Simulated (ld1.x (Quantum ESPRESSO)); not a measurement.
# Ba: generating and testing a TM potential

Task: generate the file, and judge it by its errors in other configurations, its logarithmic derivatives, its ghosts and its cutoff.

Method: ld1.x (Quantum ESPRESSO) 7.5, PBEsol, scalar-relativistic.

### 1 Settings

The settings as typed:

| Property | Result |
| --- | --- |
| element | barium (Ba, Z = 56) |
| type | norm-conserving Troullier–Martins (Kleinman–Bylander form) |
| frozen core | [Xe] |
| valence charge | 2 |
| reference configuration | 5d1 6s1 6p0 |
| partial waves | 6s (bound): rc 3.20 bohr; 6p (bound, empty): rc 4.20 bohr; 5d (bound): rc 2.65 bohr |
| local potential | all-electron potential smoothed inside 2.60 bohr (lloc = -1) |
| core correction | not asked for |

### 2 The generation run

Contents of Ba.in:

```
 &input
   title='Ba', zed=56., rel=1, dft='PBESOL', iswitch=3,
   config='[Xe] 5d1 6s1 6p0',
   nld=3, rlderiv=4.55, eminld=-2.0, emaxld=5.0, deld=0.02
 /
 &inputp
   pseudotype=2, tm=.true., lloc=-1, rcloc=2.60,
   nlcc=.false.,
   file_pseudopw='Ba.UPF', file_wfcaegen='ae.wfc', file_wfcncgen='nc.wfc', file_beta='beta', file_chi='chi'
 /
3
6S  1  0   1.00   0.00  3.20  3.20  0.0
6P  2  1   0.00   0.00  4.20  4.20  0.0
5D  3  2   1.00   0.00  2.65  2.65  0.0
 &test
   configts(1)='5d1 6s1 6p0'
 /
```

Run with:

```bash
$ ld1.x < Ba.in > Ba.out
```

The output, Ba.out (without the banner and most projector matrices):

```text
     Program LD1 v.7.5
     --------------------------- All-electron run ----------------------------

     Ba
     scalar relativistic calculation

     atomic number is 56.00
     dft =PBESOL   lsd =0 sic =0 latt =0  beta=0.20 tr2=1.0E-14
     Exchange-correlation= PBESOL
                           (   1   4  10   8   0   0   0)
     mesh =1251 r(mesh) =  99.44933 a.u. xmin = -7.00 dx = 0.01250
     1 Ry =  13.60569312 eV, c = 137.03599908

     n l     nl                  e(Ry)          e(Ha)          e(eV)
     1 0     1S 1( 2.00)     -2737.2040     -1368.6020    -37241.5573
     2 0     2S 1( 2.00)      -432.5836      -216.2918     -5885.6000
     2 1     2P 1( 6.00)      -387.9461      -193.9731     -5278.2761
     3 0     3S 1( 2.00)       -91.2215       -45.6107     -1241.1314
     3 1     3P 1( 6.00)       -76.9133       -38.4567     -1046.4593
     4 0     4S 1( 2.00)       -17.8087        -8.9043      -242.2997
     4 1     4P 1( 6.00)       -13.1924        -6.5962      -179.4921
     3 2     3D 1(10.00)       -56.1205       -28.0602      -763.5578
     5 0     5S 1( 2.00)        -2.3849        -1.1924       -32.4479
     5 1     5P 1( 6.00)        -1.2928        -0.6464       -17.5893
     4 2     4D 1(10.00)        -6.4912        -3.2456       -88.3173
     5 2     5D 1( 1.00)        -0.0998        -0.0499        -1.3582
     6 0     6S 1( 1.00)        -0.2062        -0.1031        -2.8049
     6 1     6P 1( 0.00)        -0.0730        -0.0365        -0.9932

     final scf error:  6.6E-15 reached in  29 iterations

     Etot =  -16264.628568 Ry,   -8132.314284 Ha, -221291.545055 eV

     Ekin =   17169.340411 Ry,    8584.670206 Ha,  233600.776758 eV
     Encl =  -39367.648218 Ry,  -19683.824109 Ha, -535624.140628 eV
     Eh   =    6322.271189 Ry,    3161.135594 Ha,   86018.881632 eV
     Exc  =    -388.591950 Ry,    -194.295975 Ha,   -5287.062817 eV

     normalization and overlap integrals

     s(1S/1S) =  1.000000  <r> =   0.0256  <r2> =    0.0009  r(max) =   0.0164
     s(2S/2S) =  1.000000  <r> =   0.1098  <r2> =    0.0142  r(max) =   0.0930
     s(2P/2P) =  1.000000  <r> =   0.0962  <r2> =    0.0113  r(max) =   0.0742
     s(3S/3S) =  1.000000  <r> =   0.2921  <r2> =    0.0975  r(max) =   0.2657
     s(3P/3P) =  1.000000  <r> =   0.2901  <r2> =    0.0975  r(max) =   0.2591
     s(4S/4S) =  1.000000  <r> =   0.6741  <r2> =    0.5127  r(max) =   0.6217
     s(4P/4P) =  1.000000  <r> =   0.7158  <r2> =    0.5827  r(max) =   0.6535
     s(3D/3D) =  1.000000  <r> =   0.2667  <r2> =    0.0839  r(max) =   0.2148
     s(5S/5S) =  1.000000  <r> =   1.6425  <r2> =    3.0363  r(max) =   1.4728
     s(5P/5P) =  1.000000  <r> =   1.9340  <r2> =    4.2552  r(max) =   1.6689
     s(4D/4D) =  1.000000  <r> =   0.8007  <r2> =    0.7449  r(max) =   0.6957
     s(5D/5D) =  1.000000  <r> =   3.8988  <r2> =   19.0557  r(max) =   2.5848
     s(6S/6S) =  1.000000  <r> =   4.9697  <r2> =   28.0439  r(max) =   4.2616
     s(6P/6P) =  1.000000  <r> =   6.9003  <r2> =   54.6887  r(max) =   5.6811

     ------------------------ End of All-electron run ------------------------

     --------------------- Generating NC pseudopotential ---------------------

      Generating local potential from pseudized AE potential:
      Matching radius rcloc =   2.6000

      Local pseudo, rcloc= 2.585 Estimated cut-off energy=     3.76 Ry

      Wfc   6S  rcut= 3.237  Using Troullier-Martins method

      Wfc   6P  rcut= 4.156  Using Troullier-Martins method

      Wfc   5D  rcut= 2.650  Using Troullier-Martins method

     ------------------- End of pseudopotential generation -------------------

     [... the all-electron block is printed once more ...]


     Computing logarithmic derivative in   4.56500
     Message from routine run_pseudo:
     Warning: convergence not achieved
     Computing logarithmic derivative in   4.56500
     Computing the partial wave expansion
     R is outside the sphere for l=    0 j= 0.00
     R is outside the sphere for l=    1 j= 0.00
     R is outside the sphere for l=    2 j= 0.00

     ---------------------- Testing the pseudopotential ----------------------

     Ba
     scalar relativistic calculation

     atomic number is 56.00   valence charge is  2.00
     dft =PBESOL   lsd =0 sic =0 latt =0  beta=0.20 tr2=1.0E-14
     mesh =1251 r(mesh) =  99.44933 xmin = -7.00 dx = 0.01250

     n l     nl             e AE (Ry)        e PS (Ry)    De AE-PS (Ry)
     3 2     5D   1( 1.00)       -0.09983       -0.09983       -0.00000
     1 0     6S   1( 1.00)       -0.20616       -0.20616       -0.00000
     2 1     6P   1( 0.00)       -0.07300       -0.07300       -0.00000

     eps = 2.9E-11  iter =201

     Etot =  -16264.628568 Ry,   -8132.314284 Ha, -221291.545055 eV
     Etotps =    -0.985177 Ry,      -0.492589 Ha,     -13.404017 eV

     Ekin =       1.068661 Ry,       0.534330 Ha,      14.539871 eV
     Encl =      -2.674641 Ry,      -1.337320 Ha,     -36.390342 eV
     Ehrt =       0.815227 Ry,       0.407614 Ha,      11.091732 eV
     Ecxc =      -0.455994 Ry,      -0.227997 Ha,      -6.204112 eV
     Epseu=       0.261569 Ry,       0.130785 Ha,       3.558834 eV

     ---------------------- End of pseudopotential test ----------------------
```

Run time: 3.8 s. Hardware: 1 thread of Neoverse-V1, shared host. This counts the later configuration tests of the new file too.

All-electron and pseudo partial waves u(r) = r·R(r), from the program's wave files:

| r (bohr) | 6s AE | 6s PS |
| --- | --- | --- |
| 0.210 | -0.0969 | 0.0261 |
| 0.420 | 0.0994 | 0.0509 |
| 0.630 | 0.1108 | 0.0732 |
| 0.840 | -0.0506 | 0.0922 |
| 1.050 | -0.1843 | 0.1076 |
| 1.260 | -0.2326 | 0.1203 |
| 1.470 | -0.2074 | 0.1319 |
| 1.680 | -0.1356 | 0.1448 |
| 1.890 | -0.0414 | 0.1619 |
| 2.100 | 0.0584 | 0.1862 |
| 2.310 | 0.1533 | 0.2201 |
| 2.520 | 0.2377 | 0.2643 |
| 2.730 | 0.3094 | 0.3161 |
| 2.940 | 0.3681 | 0.3687 |
| 3.150 | 0.4144 | 0.4144 |
| 3.360 | 0.4496 | 0.4496 |
| 3.570 | 0.4750 | 0.4750 |
| 3.780 | 0.4921 | 0.4921 |
| 3.990 | 0.5020 | 0.5020 |
| 4.200 | 0.5059 | 0.5059 |
| 4.410 | 0.5044 | 0.5044 |
| 4.620 | 0.4986 | 0.4986 |
| 4.830 | 0.4891 | 0.4891 |
| 5.040 | 0.4766 | 0.4766 |
| 5.250 | 0.4615 | 0.4615 |
| 5.460 | 0.4446 | 0.4446 |

### 3 Transferability test

Contents of Ba.test.in:

```
 &input
   title='Ba', zed=56., rel=1, dft='PBESOL', iswitch=2,
   config='[Xe] 5d1 6s1 6p0'
 /
 &test
   file_pseudo='Ba.UPF', nconf=8,
   configts(1)='5d1 6s1 6p0',
   configts(2)='5d0 6s2 6p0',
   configts(3)='5d0 6s1 6p0',
   configts(4)='5d0 6s1.5 6p0',
   configts(5)='5d0.5 6s1.5 6p0',
   configts(6)='5d0 6s0 6p2',
   configts(7)='5d0 6s0 6p1',
   configts(8)='5d0 6s1 6p1'
 /
```

Run with:

```bash
$ ld1.x < Ba.test.in > Ba.test.out
```

Ba.test.out, the pseudopotential blocks, each with the warnings that came before it:

```text
     Warning: convergence not achieved
     ---------------------- Testing the pseudopotential ----------------------

     Ba
     scalar relativistic calculation

     atomic number is 56.00   valence charge is  2.00
     dft =PBESOL   lsd =0 sic =0 latt =0  beta=0.20 tr2=1.0E-14
     mesh =1251 r(mesh) =  99.44933 xmin = -7.00 dx = 0.01250

     n l     nl             e AE (Ry)        e PS (Ry)    De AE-PS (Ry)
     3 2     5D   1( 1.00)       -0.09983       -0.09983       -0.00000
     1 0     6S   1( 1.00)       -0.20616       -0.20616       -0.00000
     2 1     6P   1( 0.00)       -0.07300       -0.07300       -0.00000

     eps = 1.4E-11  iter =201

     Etot =  -16264.628568 Ry,   -8132.314284 Ha, -221291.545056 eV
     Etotps =    -0.985177 Ry,      -0.492589 Ha,     -13.404017 eV

     Ekin =       1.068661 Ry,       0.534330 Ha,      14.539871 eV
     Encl =      -2.674641 Ry,      -1.337320 Ha,     -36.390342 eV
     Ehrt =       0.815227 Ry,       0.407614 Ha,      11.091732 eV
     Ecxc =      -0.455994 Ry,      -0.227997 Ha,      -6.204112 eV
     Epseu=       0.261569 Ry,       0.130785 Ha,       3.558834 eV

     ---------------------- End of pseudopotential test ----------------------

     Warning: convergence not achieved
     ---------------------- Testing the pseudopotential ----------------------

     Ba
     scalar relativistic calculation

     atomic number is 56.00   valence charge is  2.00
     dft =PBESOL   lsd =0 sic =0 latt =0  beta=0.20 tr2=1.0E-14
     mesh =1251 r(mesh) =  99.44933 xmin = -7.00 dx = 0.01250

     n l     nl             e AE (Ry)        e PS (Ry)    De AE-PS (Ry)
     3 2     5D   1( 0.00)       -0.14907       -0.12519       -0.02388  !
     1 0     6S   1( 2.00)       -0.23862       -0.23583       -0.00279
     2 1     6P   1( 0.00)       -0.09036       -0.08926       -0.00110

     eps = 2.2E-10  iter =201

     Etot =  -16264.727133 Ry,   -8132.363567 Ha, -221292.886106 eV
     Etotps =    -1.090255 Ry,      -0.545127 Ha,     -14.833674 eV
     dEtot_ae =      -0.098565 Ry
     dEtot_ps =      -0.105078 Ry,   Delta E=       0.006513 Ry

     Ekin =       0.249568 Ry,       0.124784 Ha,       3.395545 eV
     Encl =      -2.078315 Ry,      -1.039158 Ha,     -28.276920 eV
     Ehrt =       0.747534 Ry,       0.373767 Ha,      10.170725 eV
     Ecxc =      -0.434198 Ry,      -0.217099 Ha,      -5.907569 eV
     Epseu=       0.425156 Ry,       0.212578 Ha,       5.784544 eV

     ---------------------- End of pseudopotential test ----------------------

     Warning: convergence not achieved
     ---------------------- Testing the pseudopotential ----------------------

     Ba
     scalar relativistic calculation

     atomic number is 56.00   valence charge is  2.00
     dft =PBESOL   lsd =0 sic =0 latt =0  beta=0.20 tr2=1.0E-14
     mesh =1251 r(mesh) =  99.44933 xmin = -7.00 dx = 0.01250

     n l     nl             e AE (Ry)        e PS (Ry)    De AE-PS (Ry)
     3 2     5D   1( 0.00)       -0.52036       -0.47777       -0.04259  !
     1 0     6S   1( 1.00)       -0.55767       -0.55127       -0.00640  !
     2 1     6P   1( 0.00)       -0.36494       -0.36313       -0.00181

     eps = 6.9E-11  iter =201

     Etot =  -16264.331620 Ry,   -8132.165810 Ha, -221287.504874 eV
     Etotps =    -0.698941 Ry,      -0.349471 Ha,      -9.509583 eV
     dEtot_ae =       0.296948 Ry
     dEtot_ps =       0.286236 Ry,   Delta E=       0.010712 Ry

     Ekin =       0.152694 Ry,       0.076347 Ha,       2.077513 eV
     Encl =      -1.150333 Ry,      -0.575166 Ha,     -15.651073 eV
     Ehrt =       0.204604 Ry,       0.102302 Ha,       2.783782 eV
     Ecxc =      -0.193406 Ry,      -0.096703 Ha,      -2.631426 eV
     Epseu=       0.287499 Ry,       0.143749 Ha,       3.911621 eV

     ---------------------- End of pseudopotential test ----------------------

     Warning: convergence not achieved
     ---------------------- Testing the pseudopotential ----------------------

     Ba
     scalar relativistic calculation

     atomic number is 56.00   valence charge is  2.00
     dft =PBESOL   lsd =0 sic =0 latt =0  beta=0.20 tr2=1.0E-14
     mesh =1251 r(mesh) =  99.44933 xmin = -7.00 dx = 0.01250

     n l     nl             e AE (Ry)        e PS (Ry)    De AE-PS (Ry)
     3 2     5D   1( 0.00)       -0.32696       -0.29631       -0.03065  !
     1 0     6S   1( 1.50)       -0.39427       -0.39016       -0.00411
     2 1     6P   1( 0.00)       -0.22347       -0.22185       -0.00163

     eps = 3.9E-10  iter =201

     Etot =  -16264.569351 Ry,   -8132.284676 Ha, -221290.739369 eV
     Etotps =    -0.934168 Ry,      -0.467084 Ha,     -12.710004 eV
     dEtot_ae =       0.059217 Ry
     dEtot_ps =       0.051009 Ry,   Delta E=       0.008208 Ry

     Ekin =       0.209496 Ry,       0.104748 Ha,       2.850343 eV
     Encl =      -1.645256 Ry,      -0.822628 Ha,     -22.384847 eV
     Ehrt =       0.441806 Ry,       0.220903 Ha,       6.011081 eV
     Ecxc =      -0.314050 Ry,      -0.157025 Ha,      -4.272870 eV
     Epseu=       0.373835 Ry,       0.186918 Ha,       5.086288 eV

     ---------------------- End of pseudopotential test ----------------------

     Warning: convergence not achieved
     ---------------------- Testing the pseudopotential ----------------------

     Ba
     scalar relativistic calculation

     atomic number is 56.00   valence charge is  2.00
     dft =PBESOL   lsd =0 sic =0 latt =0  beta=0.20 tr2=1.0E-14
     mesh =1251 r(mesh) =  99.44933 xmin = -7.00 dx = 0.01250

     n l     nl             e AE (Ry)        e PS (Ry)    De AE-PS (Ry)
     3 2     5D   1( 0.50)       -0.12201       -0.11649       -0.00551  !
     1 0     6S   1( 1.50)       -0.22111       -0.22090       -0.00020
     2 1     6P   1( 0.00)       -0.08073       -0.08073       -0.00000

     eps = 3.3E-10  iter =201

     Etot =  -16264.679953 Ry,   -8132.339976 Ha, -221292.244184 eV
     Etotps =    -1.037833 Ry,      -0.518916 Ha,     -14.120434 eV
     dEtot_ae =      -0.051385 Ry
     dEtot_ps =      -0.052656 Ry,   Delta E=       0.001271 Ry

     Ekin =       0.670424 Ry,       0.335212 Ha,       9.121589 eV
     Encl =      -2.391801 Ry,      -1.195900 Ha,     -32.542107 eV
     Ehrt =       0.779684 Ry,       0.389842 Ha,      10.608147 eV
     Ecxc =      -0.441838 Ry,      -0.220919 Ha,      -6.011510 eV
     Epseu=       0.345697 Ry,       0.172848 Ha,       4.703447 eV

     ---------------------- End of pseudopotential test ----------------------

     ---------------------- Testing the pseudopotential ----------------------

     Ba
     scalar relativistic calculation

     atomic number is 56.00   valence charge is  2.00
     dft =PBESOL   lsd =0 sic =0 latt =0  beta=0.20 tr2=1.0E-14
     mesh =1251 r(mesh) =  99.44933 xmin = -7.00 dx = 0.01250

     n l     nl             e AE (Ry)        e PS (Ry)    De AE-PS (Ry)
     3 2     5D   1( 0.00)       -0.26248       -0.21711       -0.04538  !
     1 0     6S   1( 0.00)       -0.31543       -0.30651       -0.00891  !
     2 1     6P   1( 2.00)       -0.15675       -0.15391       -0.00284

     eps = 9.8E-15  iter = 16

     Etot =  -16264.420675 Ry,   -8132.210338 Ha, -221288.716527 eV
     Etotps =    -0.789851 Ry,      -0.394926 Ha,     -10.746474 eV
     dEtot_ae =       0.207893 Ry
     dEtot_ps =       0.195326 Ry,   Delta E=       0.012567 Ry

     Ekin =       0.305496 Ry,       0.152748 Ha,       4.156491 eV
     Encl =      -1.520549 Ry,      -0.760274 Ha,     -20.688120 eV
     Ehrt =       0.586181 Ry,       0.293091 Ha,       7.975403 eV
     Ecxc =      -0.348490 Ry,      -0.174245 Ha,      -4.741448 eV
     Epseu=       0.187510 Ry,       0.093755 Ha,       2.551200 eV

     ---------------------- End of pseudopotential test ----------------------

     ---------------------- Testing the pseudopotential ----------------------

     Ba
     scalar relativistic calculation

     atomic number is 56.00   valence charge is  2.00
     dft =PBESOL   lsd =0 sic =0 latt =0  beta=0.20 tr2=1.0E-14
     mesh =1251 r(mesh) =  99.44933 xmin = -7.00 dx = 0.01250

     n l     nl             e AE (Ry)        e PS (Ry)    De AE-PS (Ry)
     3 2     5D   1( 0.00)       -0.57626       -0.50537       -0.07089  !
     1 0     6S   1( 0.00)       -0.59720       -0.57790       -0.01930  !
     2 1     6P   1( 1.00)       -0.40792       -0.39942       -0.00850  !

     eps = 3.5E-15  iter = 19

     Etot =  -16264.140774 Ry,   -8132.070387 Ha, -221284.908281 eV
     Etotps =    -0.515452 Ry,      -0.257726 Ha,      -7.013078 eV
     dEtot_ae =       0.487794 Ry
     dEtot_ps =       0.469725 Ry,   Delta E=       0.018069 Ry

     Ekin =       0.190353 Ry,       0.095176 Ha,       2.589883 eV
     Encl =      -0.838898 Ry,      -0.419449 Ha,     -11.413792 eV
     Ehrt =       0.162783 Ry,       0.081391 Ha,       2.214774 eV
     Ecxc =      -0.157512 Ry,      -0.078756 Ha,      -2.143055 eV
     Epseu=       0.127822 Ry,       0.063911 Ha,       1.739112 eV

     ---------------------- End of pseudopotential test ----------------------

     Warning: convergence not achieved
     ---------------------- Testing the pseudopotential ----------------------

     Ba
     scalar relativistic calculation

     atomic number is 56.00   valence charge is  2.00
     dft =PBESOL   lsd =0 sic =0 latt =0  beta=0.20 tr2=1.0E-14
     mesh =1251 r(mesh) =  99.44933 xmin = -7.00 dx = 0.01250

     n l     nl             e AE (Ry)        e PS (Ry)    De AE-PS (Ry)
     3 2     5D   1( 0.00)       -0.20863       -0.17798       -0.03065  !
     1 0     6S   1( 1.00)       -0.28066       -0.27636       -0.00430
     2 1     6P   1( 1.00)       -0.12754       -0.12600       -0.00154

     eps = 1.4E-11  iter =201

     Etot =  -16264.576476 Ry,   -8132.288238 Ha, -221290.836304 eV
     Etotps =    -0.941771 Ry,      -0.470886 Ha,     -12.813450 eV
     dEtot_ae =       0.052092 Ry
     dEtot_ps =       0.043406 Ry,   Delta E=       0.008686 Ry

     Ekin =       0.271659 Ry,       0.135830 Ha,       3.696111 eV
     Encl =      -1.802160 Ry,      -0.901080 Ha,     -24.519636 eV
     Ehrt =       0.652779 Ry,       0.326389 Ha,       8.881505 eV
     Ecxc =      -0.379722 Ry,      -0.189861 Ha,      -5.166375 eV
     Epseu=       0.315673 Ry,       0.157836 Ha,       4.294945 eV

     ---------------------- End of pseudopotential test ----------------------
```

Energies count from the reference configuration 5d1 6s1 6p0; the error is all-electron less pseudo. A star marks tests that logged a warning.

| valence configuration | charge | ΔE all-electron (eV) | error AE − PS (meV) |
| --- | --- | --- | --- |
| 5d0 6s2 6p0 * | 0 | -1.341 | +89 |
| 5d0 6s1 6p0 * | +1 | 4.040 | +146 |
| 5d0 6s1.5 6p0 * | +0.5 | 0.806 | +112 |
| 5d0.5 6s1.5 6p0 * | 0 | -0.699 | +17 |
| 5d0 6s0 6p2 | 0 | 2.829 | +171 |
| 5d0 6s0 6p1 | +1 | 6.637 | +246 |
| 5d0 6s1 6p1 * | 0 | 0.709 | +118 |

### 4 Does it scatter like the atom?

Taken from the files of the generation run. The phase is arctan(r·u′/u) with u = r·R, unwrapped, with energies in Ry. A pole is an energy at which the radial function vanishes at the test radius. The pseudo phase is shifted by a multiple of π to meet the all-electron one at the reference energy. Levels narrower than the energy grid can be missing from the poles. The last column is the largest difference on the grid between −1 and +1 Ry.

| channel | radius (bohr) | reference (Ry) | poles AE | poles PS | window around the reference with phases within 0.05 rad (Ry) | largest difference near zero (rad) |
| --- | --- | --- | --- | --- | --- | --- |
| s | 4.57 | -0.21 | 0.49, 3.49 | 0.45, 1.91, 4.96 | below 0.8 | 0.075 |
| p | 4.57 | -0.07 | -1.28, 1.06, 4.23 | -0.60, 0.96, 3.17 | -0.5 to 1.2 | 3.102 |
| d | 4.57 | -0.10 | 0.12, 2.18 | 0.12, 2.14 | below 3.1 | 0.028 |

Phases (rad) along the scan:

| E (Ry) | p AE | p PS | s AE | s PS |
| --- | --- | --- | --- | --- |
| -2.00 | 1.401 | 1.404 | 1.399 | 1.400 |
| -1.52 | 1.355 | 1.375 | 1.364 | 1.363 |
| -1.04 | -1.783 | 1.324 | 1.296 | 1.295 |
| -0.56 | -1.898 | -1.833 | 1.072 | 1.070 |
| -0.08 | -2.359 | -2.359 | -0.973 | -0.976 |
| 0.40 | -4.341 | -4.349 | -1.538 | -1.552 |
| 0.88 | -4.663 | -4.685 | -1.681 | -1.756 |
| 1.36 | -4.779 | -4.851 | -1.873 | -4.156 |
| 1.84 | -4.905 | -5.725 | -3.326 | -4.690 |
| 2.32 | -5.429 | -7.659 | -4.478 | -4.816 |
| 2.80 | -7.487 | -7.803 | -4.627 | -5.061 |
| 3.28 | -7.732 | -7.867 | -4.691 | -7.228 |
| 3.76 | -7.809 | -7.922 | -4.737 | -7.695 |
| 4.24 | -7.855 | -8.007 | -4.783 | -7.788 |
| 4.72 | -7.894 | -8.340 | -4.856 | -7.836 |

### 5 Plane-wave convergence, by spherical Bessel functions

This step uses the generator's waves and projectors in a separate script. Basis: spherical Bessel functions vanishing at 20 bohr, q² up to the cutoff; potential fixed at the reference.

All-electron valence levels (Ry): 6s -0.2062, 6p -0.0730, 5d -0.0998. The lowest levels of each channel (Ry) by cutoff; the last column sums, over occupied levels, occupation times the distance from the level at 400 Ry. A positive value at high cutoff is not a bound level.

| cutoff (Ry) | s #1 | s #2 | p #1 | p #2 | d #1 | f #1 | Σ f·Δε (mRy) |
| --- | --- | --- | --- | --- | --- | --- | --- |
| 8 | -2.0679 | -0.2055 | -0.4876 | -0.0727 | -0.0964 | 0.0811 | 4.1 |
| 10 | -2.1276 | -0.2055 | -0.5523 | -0.0728 | -0.0991 | 0.0811 | 1.4 |
| 12 | -2.1467 | -0.2058 | -0.5837 | -0.0728 | -0.0997 | 0.0811 | 0.4 |
| 15 | -2.1536 | -0.2060 | -0.6056 | -0.0728 | -0.0998 | 0.0811 | 0.2 |
| 18 | -2.1587 | -0.2060 | -0.6109 | -0.0728 | -0.0998 | 0.0811 | 0.1 |
| 400 | -2.1616 | -0.2062 | -0.6128 | -0.0728 | -0.0998 | 0.0811 | 0.0 |

The sum stays within 10 mRy from 8 Ry and within 1 mRy from 12 Ry. The sum leaves out empty levels, which can need more. Ghost test: ghost states, bound below the all-electron valence or empty levels of the same l: s at -29.4 eV, p at -8.3 eV.

### 6 What came out

| quantity | value |
| --- | --- |
| cutoffs for 10 and 1 mRy, occupied levels | 8 Ry and 12 Ry |
| bound ghosts | s at -29.41 eV, p at -8.34 eV |
| largest test error (AE − PS) | +246 meV, for 5d0 6s0 6p1 |
| largest phase difference near zero energy, channels read | 3.102 rad |

**Reading.** A bound ghost (s, p) makes it unfit for use: electrons can fall into a state that the atom doesn't have. The worst unpolarised test, 5d0 6s0 6p1, is off by 246 meV on 6.6 eV; by total energies transferability rates as poor. By its cutoff, 8 Ry for the looser tolerance, it is soft on the atom at that tolerance. The slowest occupied level is 5d: taken alone it needs 10 Ry to come within 1 mRy, against 8 Ry for 6s. Near zero energy the largest phase difference among the channels read is 3.10 rad, in the p channel. A step near π is an extra or missing state, not a misfit of shape. The pseudo curves have poles with no partner nearby in the atom's: s at 1.91 Ry, p at -0.60 Ry. At positive energy that is a spurious or a displaced resonance.
